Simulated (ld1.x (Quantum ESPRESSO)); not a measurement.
# A TM potential for Mg, from input to tests

Task: generate the file, and judge it by its errors in other configurations, its logarithmic derivatives, its ghosts and its cutoff.

Program: ld1.x (Quantum ESPRESSO) 7.5. Reference atom: LDA (PW92), scalar-relativistic, spherical and spin-unpolarised. All values are calculated.

## (1) The design

The settings as typed:

```
element                 : magnesium (Mg, Z = 12)
type                    : norm-conserving Troullier–Martins (Kleinman–Bylander form)
frozen core             : [He] 2s2
valence charge          : 8
reference configuration : 2p6 3s2 3p0
partial waves           : 2p (bound): rc 1.30 bohr; 3d channel at -0.15 Ry: rc 1.50 bohr; 3s (bound): rc 1.75 bohr
local potential         : the s channel
core correction         : a·sin(br)/r model core inside 1.25 bohr
```

## (2) The generation run

Mg.in

```
 &input
   title='Mg', zed=12., rel=1, dft='PW', iswitch=3,
   config='[Ne] 3s2 3p0 3d-2',
   nld=3, rlderiv=1.90, eminld=-5.0, emaxld=5.0, deld=0.02
 /
 &inputp
   pseudotype=2, tm=.true., lloc=0,
   nlcc=.true., rcore=1.25,
   file_pseudopw='Mg.UPF', file_wfcaegen='ae.wfc', file_wfcncgen='nc.wfc', file_beta='beta', file_chi='chi'
 /
3
2P  2  1   6.00   0.00  1.30  1.30  0.0
3D  3  2  -2.00  -0.15  1.50  1.50  0.0
3S  1  0   2.00   0.00  1.75  1.75  0.0
 &test
   configts(1)='2p6 3s2 3p0'
 /
```

Launch:

```bash
$ ld1.x < Mg.in > Mg.out
```

The output, Mg.out (without the banner and most projector matrices):

```text
     Program LD1 v.7.5
     --------------------------- All-electron run ----------------------------

     Mg
     scalar relativistic calculation

     atomic number is 12.00
     dft =PW   lsd =0 sic =0 latt =0  beta=0.20 tr2=1.0E-14
     Exchange-correlation= PW
                           (   1   4   0   0   0   0   0)
     mesh =1129 r(mesh) = 100.99726 a.u. xmin = -7.00 dx = 0.01250
     1 Ry =  13.60569312 eV, c = 137.03599908

     n l     nl                  e(Ry)          e(Ha)          e(eV)
     1 0     1S 1( 2.00)       -92.1249       -46.0625     -1253.4232
     2 0     2S 1( 2.00)        -5.8282        -2.9141       -79.2969
     2 1     2P 1( 6.00)        -3.4343        -1.7171       -46.7260
     3 0     3S 1( 2.00)        -0.3515        -0.1757        -4.7819
     3 1     3P 1( 0.00)        -0.1010        -0.0505        -1.3739

     final scf error:  2.4E-15 reached in  23 iterations

     Etot =    -398.912282 Ry,    -199.456141 Ha,   -5427.478089 eV

     Ekin =     398.890850 Ry,     199.445425 Ha,    5427.186490 eV
     Encl =    -958.465253 Ry,    -479.232626 Ha,  -13040.584101 eV
     Eh   =     191.619128 Ry,      95.809564 Ha,    2607.111046 eV
     Exc  =     -30.957006 Ry,     -15.478503 Ha,    -421.191524 eV

     normalization and overlap integrals

     s(1S/1S) =  1.000000  <r> =   0.1311  <r2> =    0.0232  r(max) =   0.0854
     s(2S/2S) =  1.000000  <r> =   0.7008  <r2> =    0.5922  r(max) =   0.5502
     s(2P/2P) =  1.000000  <r> =   0.6908  <r2> =    0.6145  r(max) =   0.4796
     s(3S/3S) =  1.000000  <r> =   3.1315  <r2> =   11.5288  r(max) =   2.5284
     s(3P/3P) =  1.000000  <r> =   4.5280  <r2> =   24.7049  r(max) =   3.4994

     ------------------------ End of All-electron run ------------------------

     --------------------- Generating NC pseudopotential ---------------------

      Generating local pot.: lloc=0, matching radius rcloc =   1.7500

      Computing core charge for nlcc:

       r > 1.26 : true rho core
       r < 1.26 : rho core = a sin(br)/r    a=   0.85  b=   2.14

      Integrated core pseudo-charge :   0.64

      Wfc   2P  rcut= 1.304  Using Troullier-Martins method

      Wfc   3D  rcut= 1.515  Using Troullier-Martins method

     ------------------- End of pseudopotential generation -------------------

     [... the all-electron block is printed once more ...]


     Computing logarithmic derivative in   1.90859

       Warning: n=2, l=1 expected 0 nodes, found 1
       Setting wfc to zero for this iteration
       (This warning will only be printed once per wavefunction)

     Computing logarithmic derivative in   1.90859
     Computing the partial wave expansion
       no projector for channel:   0
     R is outside the sphere for l=    1 j= 0.00
     R is outside the sphere for l=    2 j= 0.00

     ---------------------- Testing the pseudopotential ----------------------

     Mg
     scalar relativistic calculation

     atomic number is 12.00   valence charge is  8.00
     dft =PW   lsd =0 sic =0 latt =0  beta=0.20 tr2=1.0E-14
     mesh =1129 r(mesh) = 100.99726 xmin = -7.00 dx = 0.01250

     n l     nl             e AE (Ry)        e PS (Ry)    De AE-PS (Ry)
     2 1     2P   1( 6.00)       -3.43430       -3.43430        0.00000
     1 0     3S   1( 2.00)       -0.35146       -0.35146       -0.00000
     3 1     3P   1( 0.00)       -0.10098       -0.07074       -0.03023  !

     eps = 8.2E-15  iter = 13

     Etot =    -398.912282 Ry,    -199.456141 Ha,   -5427.478089 eV
     Etotps =   -74.002066 Ry,     -37.001033 Ha,   -1006.849399 eV

     Ekin =      69.868320 Ry,      34.934160 Ha,     950.606923 eV
     Encl =     -96.366469 Ry,     -48.183234 Ha,   -1311.132602 eV
     Ehrt =      55.360286 Ry,      27.680143 Ha,     753.215060 eV
     Ecxc =     -12.141710 Ry,      -6.070855 Ha,    -165.196381 eV
     (Ecc =      -0.424083 Ry,      -0.212042 Ha,      -5.769945 eV)
     Epseu=     -90.722493 Ry,     -45.361246 Ha,   -1234.342398 eV

     ---------------------- End of pseudopotential test ----------------------
```

Run time: 1.7 s. Hardware: 1 thread of Intel Xeon 6975P-C, shared host. This counts the later configuration tests of the new file too.

Partial waves on a coarse radial grid (AE all-electron, PS pseudo):

```tsv
r (bohr)	2p AE	2p PS
0.088	0.2489	0.0830
0.175	0.6207	0.3054
0.262	0.9059	0.6066
0.350	1.0747	0.9090
0.438	1.1432	1.1344
0.525	1.1415	1.2419
0.612	1.0959	1.2372
0.700	1.0240	1.1518
0.788	0.9390	1.0276
0.875	0.8505	0.8993
0.962	0.7626	0.7834
1.050	0.6777	0.6837
1.138	0.5985	0.5993
1.225	0.5267	0.5267
1.312	0.4617	0.4617
1.400	0.4027	0.4027
1.487	0.3509	0.3509
1.575	0.3046	0.3046
1.662	0.2644	0.2644
1.750	0.2287	0.2287
1.838	0.1976	0.1976
1.925	0.1708	0.1708
2.012	0.1475	0.1475
2.100	0.1270	0.1270
2.188	0.1093	0.1093
2.275	0.0942	0.0942
```

## (3) Configuration tests

Mg.test.in

```
 &input
   title='Mg', zed=12., rel=1, dft='PW', iswitch=2,
   config='[Ne] 3s2 3p0 3d-2'
 /
 &test
   file_pseudo='Mg.UPF', nconf=10,
   configts(1)='2p6 3s2 3p0',
   configts(2)='2p6 3s1 3p0',
   configts(3)='2p6 3s0 3p0',
   configts(4)='2p6 3s1.5 3p0',
   configts(5)='2p5 3s2 3p0',
   configts(6)='2p6 3s1 3p1',
   configts(7)='2p6 3s0 3p1',
   configts(8)='2p6 3s0 3p2',
   configts(9)='2p6 3s1 3p0', lsdts(9)=1,
   configts(10)='2p6 3s1.5 3p0', lsdts(10)=1
 /
```

Launch:

```bash
$ ld1.x < Mg.test.in > Mg.test.out
```

Mg.test.out, the pseudopotential blocks, each with the warnings that came before it:

```text
     Warning: n=2, l=1 expected 0 nodes, found 1
     ---------------------- Testing the pseudopotential ----------------------

     Mg
     scalar relativistic calculation

     atomic number is 12.00   valence charge is  8.00
     dft =PW   lsd =0 sic =0 latt =0  beta=0.20 tr2=1.0E-14
     mesh =1129 r(mesh) = 100.99726 xmin = -7.00 dx = 0.01250

     n l     nl             e AE (Ry)        e PS (Ry)    De AE-PS (Ry)
     2 1     2P   1( 6.00)       -3.43430       -3.43430        0.00000
     1 0     3S   1( 2.00)       -0.35146       -0.35146       -0.00000
     3 1     3P   1( 0.00)       -0.10098       -0.07074       -0.03023  !

     eps = 1.8E-15  iter = 14

     Etot =    -398.912282 Ry,    -199.456141 Ha,   -5427.478089 eV
     Etotps =   -74.002066 Ry,     -37.001033 Ha,   -1006.849407 eV

     Ekin =      69.868320 Ry,      34.934160 Ha,     950.606918 eV
     Encl =     -96.366469 Ry,     -48.183234 Ha,   -1311.132604 eV
     Ehrt =      55.360286 Ry,      27.680143 Ha,     753.215062 eV
     Ecxc =     -12.141710 Ry,      -6.070855 Ha,    -165.196382 eV
     (Ecc =      -0.424083 Ry,      -0.212042 Ha,      -5.769945 eV)
     Epseu=     -90.722493 Ry,     -45.361247 Ha,   -1234.342400 eV

     ---------------------- End of pseudopotential test ----------------------

     ---------------------- Testing the pseudopotential ----------------------

     Mg
     [...]
     n l     nl             e AE (Ry)        e PS (Ry)    De AE-PS (Ry)
     2 1     2P   1( 6.00)       -4.10303       -4.09572       -0.00731  !
     1 0     3S   1( 1.00)       -0.84681       -0.84634       -0.00047
     3 1     3P   1( 0.00)       -0.52621       -0.45747       -0.06874  !

     eps = 4.5E-17  iter = 11

     Etot =    -398.319308 Ry,    -199.159654 Ha,   -5419.410270 eV
     Etotps =   -73.409323 Ry,     -36.704661 Ha,    -998.784716 eV
     dEtot_ae =       0.592974 Ry
     dEtot_ps =       0.592744 Ry,   Delta E=       0.000230 Ry

     [...]
     ---------------------- End of pseudopotential test ----------------------

     ---------------------- Testing the pseudopotential ----------------------

     Mg
     [...]
     n l     nl             e AE (Ry)        e PS (Ry)    De AE-PS (Ry)
     2 1     2P   1( 6.00)       -4.91253       -4.90010       -0.01243  !
     1 0     3S   1( 0.00)       -1.31745       -1.32117        0.00371
     3 1     3P   1( 0.00)       -0.92631       -0.80195       -0.12436  !

     eps = 2.5E-15  iter =  8

     Etot =    -397.213642 Ry,    -198.606821 Ha,   -5404.366921 eV
     Etotps =   -72.303422 Ry,     -36.151711 Ha,    -983.738172 eV
     dEtot_ae =       1.698640 Ry
     dEtot_ps =       1.698644 Ry,   Delta E=      -0.000005 Ry

     [...]
     ---------------------- End of pseudopotential test ----------------------

     BEWARE! Errors in PS-KS equations
     ---------------------- Testing the pseudopotential ----------------------

     Mg
     [...]
     n l     nl             e AE (Ry)        e PS (Ry)    De AE-PS (Ry)
     2 1     2P   1( 6.00)       -3.74853       -3.74526       -0.00327
     1 0     3S   1( 1.50)       -0.58989       -0.58965       -0.00025
     3 1     3P   1( 0.00)       -0.30214       -0.25351       -0.04863  !

     eps = 6.3E-16  iter =  9

     Etot =    -398.677880 Ry,    -199.338940 Ha,   -5424.288895 eV
     Etotps =   -73.767717 Ry,     -36.883858 Ha,   -1003.660920 eV
     dEtot_ae =       0.234401 Ry
     dEtot_ps =       0.234349 Ry,   Delta E=       0.000052 Ry

     [...]
     ---------------------- End of pseudopotential test ----------------------

     ---------------------- Testing the pseudopotential ----------------------

     Mg
     [...]
     n l     nl             e AE (Ry)        e PS (Ry)    De AE-PS (Ry)
     2 1     2P   1( 5.00)       -5.24272       -5.26355        0.02084  !
     1 0     3S   1( 2.00)       -1.05038       -1.03955       -0.01083  !
     3 1     3P   1( 0.00)       -0.66726       -0.53201       -0.13525  !

     eps = 7.3E-15  iter = 23

     Etot =    -394.601147 Ry,    -197.300574 Ha,   -5368.822115 eV
     Etotps =   -69.666262 Ry,     -34.833131 Ha,    -947.857777 eV
     dEtot_ae =       4.311135 Ry
     dEtot_ps =       4.335805 Ry,   Delta E=      -0.024670 Ry

     [...]
     ---------------------- End of pseudopotential test ----------------------

     ---------------------- Testing the pseudopotential ----------------------

     Mg
     [...]
     n l     nl             e AE (Ry)        e PS (Ry)    De AE-PS (Ry)
     2 1     2P   1( 6.00)       -3.58486       -3.64763        0.06277  !
     1 0     3S   1( 1.00)       -0.42373       -0.45645        0.03271  !
     3 1     3P   1( 1.00)       -0.15627       -0.14027       -0.01599  !

     eps = 9.8E-15  iter = 11

     Etot =    -398.653474 Ry,    -199.326737 Ha,   -5423.956829 eV
     Etotps =   -73.704454 Ry,     -36.852227 Ha,   -1002.800179 eV
     dEtot_ae =       0.258808 Ry
     dEtot_ps =       0.297613 Ry,   Delta E=      -0.038805 Ry

     [...]
     ---------------------- End of pseudopotential test ----------------------

     ---------------------- Testing the pseudopotential ----------------------

     Mg
     [...]
     n l     nl             e AE (Ry)        e PS (Ry)    De AE-PS (Ry)
     2 1     2P   1( 6.00)       -4.23305       -4.31685        0.08381  !
     1 0     3S   1( 0.00)       -0.90395       -0.94079        0.03684  !
     3 1     3P   1( 1.00)       -0.57865       -0.53481       -0.04384  !

     eps = 2.1E-15  iter = 12

     Etot =    -397.996649 Ry,    -198.998324 Ha,   -5415.020267 eV
     Etotps =   -73.012877 Ry,     -36.506438 Ha,    -993.390792 eV
     dEtot_ae =       0.915633 Ry
     dEtot_ps =       0.989190 Ry,   Delta E=      -0.073557 Ry

     [...]
     ---------------------- End of pseudopotential test ----------------------

     ---------------------- Testing the pseudopotential ----------------------

     Mg
     [...]
     n l     nl             e AE (Ry)        e PS (Ry)    De AE-PS (Ry)
     2 1     2P   1( 6.00)       -3.71775       -3.85283        0.13508  !
     1 0     3S   1( 0.00)       -0.48072       -0.54104        0.06032  !
     3 1     3P   1( 2.00)       -0.19820       -0.19100       -0.00720  !

     eps = 8.0E-16  iter = 12

     Etot =    -398.378207 Ry,    -199.189103 Ha,   -5420.211631 eV
     Etotps =   -73.370836 Ry,     -36.685418 Ha,    -998.261076 eV
     dEtot_ae =       0.534075 Ry
     dEtot_ps =       0.631231 Ry,   Delta E=      -0.097156 Ry

     [...]
     ---------------------- End of pseudopotential test ----------------------

     ---------------------- Testing the pseudopotential ----------------------

     Mg
     [...]
     n l     nl             e AE (Ry)        e PS (Ry)    De AE-PS (Ry)
     2 1     2P   1( 3.00)       -4.10162       -4.09426       -0.00736  !
     1 0     3S   1( 1.00)       -0.88199       -0.88163       -0.00036
     3 1     3P   1( 0.00)       -0.55465       -0.48155       -0.07309  !
     2 1     2P   2( 3.00)       -4.09025       -4.08492       -0.00533  !
     1 0     3S   2( 0.00)       -0.77368       -0.77369        0.00001
     3 1     3P   2( 0.00)       -0.46301       -0.40154       -0.06146  !

     eps = 8.8E-15  iter =  8

     Etot =    -398.343591 Ry,    -199.171796 Ha,   -5419.740660 eV
     Etotps =   -73.433551 Ry,     -36.716775 Ha,    -999.114358 eV
     dEtot_ae =       0.568691 Ry
     dEtot_ps =       0.568516 Ry,   Delta E=       0.000175 Ry

     [...]
     ---------------------- End of pseudopotential test ----------------------

     ---------------------- Testing the pseudopotential ----------------------

     Mg
     [...]
     n l     nl             e AE (Ry)        e PS (Ry)    De AE-PS (Ry)
     2 1     2P   1( 3.00)       -3.74951       -3.74588       -0.00363
     1 0     3S   1( 1.00)       -0.60621       -0.60600       -0.00021
     3 1     3P   1( 0.00)       -0.31451       -0.26378       -0.05073  !
     2 1     2P   2( 3.00)       -3.74460       -3.74199       -0.00261
     1 0     3S   2( 0.50)       -0.56948       -0.56923       -0.00024
     3 1     3P   2( 0.00)       -0.28670       -0.24067       -0.04603  !

     eps = 3.6E-16  iter =  9

     Etot =    -398.682442 Ry,    -199.341221 Ha,   -5424.350963 eV
     Etotps =   -73.772282 Ry,     -36.886141 Ha,   -1003.723027 eV
     dEtot_ae =       0.229840 Ry
     dEtot_ps =       0.229785 Ry,   Delta E=       0.000055 Ry

     [...]
     ---------------------- End of pseudopotential test ----------------------
```


Excitation and ionisation energies from 2p6 3s2 3p0, with the error of the potential. Spin-polarised rows fill open shells by Hund's rule and count from the unpolarised reference.

| valence configuration | charge | ΔE all-electron (eV) | error AE − PS (meV) |
| --- | --- | --- | --- |
| 2p6 3s1 3p0 | +1 | 8.068 | +3.1 |
| 2p6 3s0 3p0 | +2 | 23.111 | -0.1 |
| 2p5 3s2 3p0 | +1 | 58.656 | -336 |
| 2p6 3s1 3p1 | 0 | 3.521 | -528 |
| 2p6 3s0 3p1 | +1 | 12.458 | -1001 |
| 2p6 3s0 3p2 | 0 | 7.266 | -1322 |
| 2p6 3s1 3p0 (spin-polarised) | +1 | 7.737 | +2.4 |
| 2p6 3s1.5 3p0 (spin-polarised) | +0.5 | 3.127 | +0.7 |

## (4) Scattering by logarithmic derivatives

Taken from the files of the generation run. The phase is arctan(r·u′/u) with u = r·R, unwrapped, with energies in Ry. A pole is an energy at which the radial function vanishes at the test radius. The pseudo phase is shifted by a multiple of π to meet the all-electron one at the reference energy. Levels narrower than the energy grid can be missing from the poles. The last column is the largest difference on the grid between −1 and +1 Ry.

| channel | radius (bohr) | reference (Ry) | poles AE | poles PS | window around the reference with phases within 0.05 rad (Ry) | largest difference near zero (rad) |
| --- | --- | --- | --- | --- | --- | --- |
| s | 1.91 | -0.35 | 4.94 | 3.25 | below 0.6 | 0.084 |
| p | 1.91 | -3.43 | -3.32 | -3.32 | -3.5 to -1.7 | 0.676 |
| d | 1.91 | -0.15 | none | none | below 2.1 | 0.004 |

Phases (rad) along the scan:

```tsv
E (Ry)	p AE	p PS	s AE	s PS
-5.00	1.302	1.314	1.353	1.313
-4.48	1.269	1.285	1.323	1.296
-3.96	1.184	1.208	1.297	1.276
-3.44	-1.237	-1.237	1.269	1.252
-2.92	-1.772	-1.751	1.236	1.221
-2.40	-1.842	-1.811	1.193	1.181
-1.88	-1.892	-1.847	1.135	1.125
-1.36	-1.946	-1.881	1.051	1.045
-0.84	-2.016	-1.918	0.919	0.916
-0.32	-2.116	-1.962	0.688	0.688
0.20	-2.280	-2.018	0.259	0.245
0.72	-2.580	-2.094	-0.369	-0.434
1.24	-3.124	-2.201	-0.864	-0.956
1.76	-3.756	-2.364	-1.136	-1.233
2.28	-4.152	-2.622	-1.288	-1.391
2.80	-4.362	-3.016	-1.383	-1.497
3.32	-4.485	-3.487	-1.448	-1.582
3.84	-4.564	-3.873	-1.497	-1.665
4.36	-4.622	-4.124	-1.535	-1.764
4.88	-4.666	-4.282	-1.567	-1.919
```

## (5) Plane-wave convergence, by spherical Bessel functions

A separate test, outside the generator: the pseudo-atom's Hamiltonian at the reference potential is diagonalised in spherical Bessel functions j_l(qr) that vanish at 20 bohr, with q² up to the cutoff.

All-electron valence levels (Ry): 2p -3.4343, 3p -0.1010, 3s -0.3515. The lowest levels of each channel (Ry) by cutoff; the last column sums, over occupied levels, occupation times the distance from the level at 400 Ry. A positive value at high cutoff is not a bound level.

```tsv
cutoff (Ry)	p #1	p #2	d #1	s #1	f #1	Σ f·Δε (mRy)
8	-0.1228	0.0421	0.0550	-0.3457	0.1094	19880.5
21	-0.2282	0.0232	0.0549	-0.3504	0.1094	19238.9
45	-2.6027	-0.0650	0.0549	-0.3513	0.1094	4989.9
90	-3.4234	-0.0707	0.0549	-0.3514	0.1094	65.6
110	-3.4332	-0.0707	0.0549	-0.3514	0.1094	6.7
160	-3.4338	-0.0707	0.0549	-0.3515	0.1094	3.2
230	-3.4343	-0.0707	0.0549	-0.3515	0.1094	0.3
300	-3.4343	-0.0707	0.0549	-0.3515	0.1094	0.0
400	-3.4343	-0.0707	0.0549	-0.3515	0.1094	0.0
```

The sum stays within 10 mRy from 110 Ry and within 1 mRy from 230 Ry. The sum leaves out empty levels, which can need more. Ghost test: no level below the all-electron spectrum of its channel (p, d, s, f tested).

## (6) Results

```
                                                quantity                                         value
               cutoffs for 10 and 1 mRy, occupied levels                             110 Ry and 230 Ry
                                            bound ghosts                                    none found
         largest test error (AE − PS), unpolarised tests  -1322 meV, for 2p6 3s0 3p2 (1 test unsolved)
largest phase difference near zero energy, channels read                                     0.676 rad
```

What this shows: By total energies transferability is poor: the largest error is 1322 meV on 7.3 eV, for 2p6 3s0 3p2. It counts as hard, with 110 Ry needed at the looser tolerance. The slowest occupied level is 2p: taken alone it needs 120 Ry to come within 1 mRy, against 25 Ry for 3s. It is free of bound ghosts as far as tested. Of the channels read, p scatters worst near zero energy, by up to 0.68 rad.
